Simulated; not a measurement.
# FeI2: the cost of one run

Computed with an electronic-structure code (DFT PBE+D3(BJ), scalar-relativistic, plane waves, PAW, unless a step's input says otherwise).

**1. The starting structure**

Symmetry: P-6m2, No. 187, hexagonal system. The conventional cell has a = 3.519 Å, b = 3.519 Å, c = 21.304 Å, α = 90.00°, β = 90.00°, γ = 120.00°. Fe (site symmetry -6m2) has 6 I at 2.62 Å as nearest neighbours. I (site symmetry 3m) has 3 Fe at 2.62 Å as nearest neighbours.

Structure file:

```
Fe I
1.0
     3.51910    0.00000    0.00000
    -1.75955    3.04763    0.00000
     0.00000    0.00000   21.30381
Fe I
1 2
Direct
  0.00000 0.00000 0.50000
  0.33333 0.66667 0.57754
  0.33333 0.66667 0.42246
```

Free-standing sheet.

**2. Relaxing the sheet and its cell in the plane**

Input file input.yaml:

```yaml
crystal:
  lattice:
    - [3.51909792, 0.0, 0.0]
    - [-1.75954896, 3.0476282, 0.0]
    - [0.0, 0.0, 21.3038057106]
  atoms:
    - { symbol: Fe, position: [0.0, 0.0, 0.5], spin: 4.0 }
    - { symbol: I, position: [0.33333333, 0.66666667, 0.5775402704] }
    - { symbol: I, position: [0.33333333, 0.66666667, 0.4224597296] }
basis:
  ecutwfc: 420
  fft_grid_basis: typed
kpoints:
  mp_grid: { grid: [12, 12, 1] }
hamiltonian:
  xc: pbe
  dispersion: d3bj
scf:
  occupations: { method: gaussian, width: 0.05 }
output:
  forces: true
  eigenvalues: true
  populations: true
  stress: true
efield:
  axis: 3
  dipole_correction: true
  ramp_width: 0.04
magnetization:
  spin_polarized: true
relax:
  adjacent_minimum: "off"
  f_tol: 0.02
  max_steps: 60
  cell: { fix: [c, alpha, beta], stress_tol: 0.05 }
```

Run with:

```console
$ dft run input.yaml --threads 1 --pin off --max-ram 2211MiB --backend cpu --events-out ev --progress --plain --runs-dir out
```

**Question.** How long does this run take on 1 thread of Intel Xeon 6975P-C (Granite Rapids), shared host, and how much memory does it need?

About 3.7 min, with a peak of 0.69 GiB.
